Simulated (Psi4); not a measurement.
# BBr2F (dibromofluoroborane): CCSD(T)/cc-pVDZ

Aim: the vertical ionisation energy of BBr2F (dibromofluoroborane) at CCSD(T)/cc-pVDZ, from 2 runs. 

Program for the calculation: Psi4 1.11.

1 further run of the same task is left out (set aside as unsound or not needed).

## 1. The structure to begin with

BBr2F has 4 atoms, charge 0, and is taken as a singlet. As SMILES, `FB(Br)Br`. The shape is that of a PBE0-D4/def2-TZVP optimisation.

Bond lengths: F1–B2 1.307 Å, B2–Br3 1.901 Å, B2–Br4 1.901 Å. Angles: F1–B2–Br3 119.1°, F1–B2–Br4 119.1°, Br3–B2–Br4 121.7°.

## 2. The energy at CCSD(T)/cc-pVDZ

Input file input.in:

```
memory 2200 MB

molecule m {
  0 1
  F      1.316550     0.465960     0.364370
  B      0.123960     0.043770     0.034160
  Br    -0.483040    -1.629420     0.701450
  Br    -0.957470     1.119690    -1.099980
  symmetry c1
  no_reorient
  no_com
}

set basis cc-pVDZ
set puream true
set e_convergence 1e-09
set d_convergence 1e-08
set scf_type pk
set num_frozen_docc 20

result, w = energy('ccsd(t)', return_wfn=True)
print_variables()
```

Command:

```sh
$ psi4 -i input.in -o input.out -n 1
```

input.out:

```text
[...]
  Running in c1 symmetry.
[...]
  Nuclear repulsion =  430.663016420337158
[...]
  Multiplicity = 1
[...]
  Nalpha       = 42
  Nbeta        = 42
[...]
    Number of basis functions: 82
[...]
   @RHF iter   1: -5268.81612596800369   -3.38045e+00   9.18382e-03 DIIS/ADIIS
[...]
   @RHF iter  11: -5269.03162843447535   -1.72804e-11   9.79533e-09 DIIS
[...]
    Orbital Energies [Eh]
    ---------------------
    Doubly Occupied:
       1A   -490.093663     2A   -490.093661     3A    -65.230453
       4A    -65.230450     5A    -58.586986     6A    -58.586983
       7A    -58.586317     8A    -58.586315     9A    -58.586076
      10A    -58.586074    11A    -26.351623    12A     -9.879205
      13A     -9.879187    14A     -7.791101    15A     -7.490777
      16A     -7.490772    17A     -7.485182    18A     -7.485179
      19A     -7.483944    20A     -7.483941    21A     -3.227202
      22A     -3.227194    23A     -3.224585    24A     -3.224568
      25A     -3.223169    26A     -3.223138    27A     -3.216890
      28A     -3.216882    29A     -3.216822    30A     -3.216815
      31A     -1.669411    32A     -1.073246    33A     -1.036805
      34A     -0.820515    35A     -0.734132    36A     -0.719391
[...]
  @RHF Final Energy: -5269.03162843447535
   => Energetics <=
    Nuclear Repulsion Energy =            430.6630164203371578
    One-Electron Energy =               -8195.0007857658856665
    Two-Electron Energy =                2495.3061409110732711
    Total Energy =                      -5269.0316284344753512
[...]
 Multipole Moments:
 ------------------------------------------------------------------------------------
     Multipole            Electronic (a.u.)      Nuclear  (a.u.)        Total (a.u.)
 ------------------------------------------------------------------------------------
 L = 1.  Multiply by 2.5417464519 to convert [e a0] to [Debye]
 Dipole X            :         71.6213090          -71.7134057           -0.0920968
 Dipole Y            :         25.3426036          -25.3753558           -0.0327522
 Dipole Z            :         19.8134820          -19.8391386           -0.0256565
 Magnitude           :                                                    0.1010583
[...]
      * MP2 total energy                      = -5269.554827034751725
[...]
      * CCSD total energy                     = -5269.573535497339435
[...]
      * CCSD(T) total energy                  = -5269.586811690334798
[...]
```

It took 2.1 min on 1 thread of AMD EPYC 7R43 (Zen 3), shared host; peak memory 0.45 GiB.

## 3. The doublet cation at the same level

Input file bbr2f.py:

```python
import psi4

psi4.set_memory(2200000000)
psi4.set_num_threads(1)
psi4.set_output_file('output.dat', False)

mol = psi4.geometry("""
1 2
F      1.316550     0.465960     0.364370
B      0.123960     0.043770     0.034160
Br    -0.483040    -1.629420     0.701450
Br    -0.957470     1.119690    -1.099980
units angstrom
symmetry c1
no_reorient
no_com
""")

psi4.set_options({
    'basis': 'cc-pVDZ',
    'reference': 'uhf',
    'puream': True,
    'e_convergence': 1e-09,
    'd_convergence': 1e-08,
    'scf_type': 'pk',
    'num_frozen_docc': 20,
    'maxiter': 100,
})

energy_value = psi4.energy('ccsd(t)')
print(f'total energy {energy_value:.8f} hartree = {energy_value * 27.211386:.5f} eV')
```

Command:

```sh
$ python bbr2f.py
```

output.dat:

```text
[...]
  Running in c1 symmetry.
[...]
  Nuclear repulsion =  430.663016420337158
[...]
  Multiplicity = 2
[...]
  Nalpha       = 42
  Nbeta        = 41
[...]
    Number of basis functions: 82
[...]
   @UHF iter   1: -5268.46718049728042   -3.03151e+00   8.27464e-03 ADIIS/DIIS
[...]
   @UHF iter  18: -5268.63391486578166    4.54747e-12   6.76372e-09 DIIS
[...]
   @S^2 Observed:                7.803331710E-01
[...]
    Orbital Energies [Eh]
    ---------------------
    Alpha Occupied:
       1A   -490.378785     2A   -490.378774     3A    -65.513711
       4A    -65.513699     5A    -58.873280     6A    -58.873268
       7A    -58.869125     8A    -58.869114     9A    -58.868579
      10A    -58.868568    11A    -26.555186    12A    -10.163440
      13A    -10.163420    14A     -8.022297    15A     -7.779570
      16A     -7.779557    17A     -7.769007    18A     -7.768995
      19A     -7.764254    20A     -7.764242    21A     -3.511088
      22A     -3.511060    23A     -3.510690    24A     -3.510672
      25A     -3.504926    26A     -3.504914    27A     -3.498537
      28A     -3.498515    29A     -3.498130    30A     -3.498118
      31A     -1.868992    32A     -1.351407    33A     -1.318629
      34A     -1.022386    35A     -0.939862    36A     -0.915461
[...]
  @UHF Final Energy: -5268.63391486578166
   => Energetics <=
    Nuclear Repulsion Energy =            430.6630164203371578
    One-Electron Energy =               -8172.6981074870627708
    Two-Electron Energy =                2473.4011762009440645
    Total Energy =                      -5268.6339148657816622
  UHF NO Occupations:
  HONO-2 :   40  A 1.9988907
  HONO-1 :   41  A 1.9872013
[...]
 Multipole Moments:
 ------------------------------------------------------------------------------------
     Multipole            Electronic (a.u.)      Nuclear  (a.u.)        Total (a.u.)
 ------------------------------------------------------------------------------------
 L = 1.  Multiply by 2.5417464519 to convert [e a0] to [Debye]
 Dipole X            :         70.5493687          -71.7134057           -1.1640370
 Dipole Y            :         24.9631856          -25.3753558           -0.4121702
 Dipole Z            :         19.5169324          -19.8391386           -0.3222062
 Magnitude           :                                                    1.2761988
[...]
      * MP2 total energy                      = -5269.150556298634001
[...]
      * CCSD total energy                     = -5269.172305385684922
[...]
      * CCSD(T) total energy                     = -5269.188881447895255
```

The script printed:

```text
total energy -5269.18888145 hartree = -143381.93256 eV
```

Wall time 5 min (1 thread of AMD EPYC 7R43 (Zen 3), shared host); peak memory 0.47 GiB.

## 4. Outcome

Level: CCSD(T)/cc-pVDZ, 20 core orbitals frozen.

| quantity | value |
| --- | --- |
| singlet BBr2F: total energy | -5269.58681 Eh |
| singlet BBr2F: HOMO energy (Hartree–Fock orbitals) | -11.54 eV |
| singlet BBr2F: LUMO energy (Hartree–Fock orbitals) | 2.61 eV |
| singlet BBr2F: HOMO–LUMO gap (Hartree–Fock orbitals) | 14.15 eV |
| singlet BBr2F: correlation energy (20 core orbitals frozen) | -555.2 mEh |
| singlet BBr2F: (T) correction | -13.28 mEh |
| singlet BBr2F: T1 diagnostic | 0.010 |
| doublet cation: total energy | -5269.18888 Eh |
| doublet cation: HOMO energy (Hartree–Fock orbitals) (highest over α and β) | -16.51 eV |
| doublet cation: LUMO energy (Hartree–Fock orbitals) (lowest over α and β) | -10.09 eV |
| doublet cation: correlation energy (20 core orbitals frozen) | -555.0 mEh |
| doublet cation: (T) correction | -16.58 mEh |
| doublet cation: ⟨S²⟩ of the reference determinant | 0.780 |
| doublet cation: T1 diagnostic | 0.021 |
| vertical ionisation energy (to the doublet cation) | 10.828 eV |

**Reading.** Removing an electron at fixed nuclei costs 10.83 eV (1045 kJ/mol). The triples (singlet BBr2F) make up 2.4 % of the correlation energy. The triples (doublet cation) make up 3.0 % of the correlation energy.
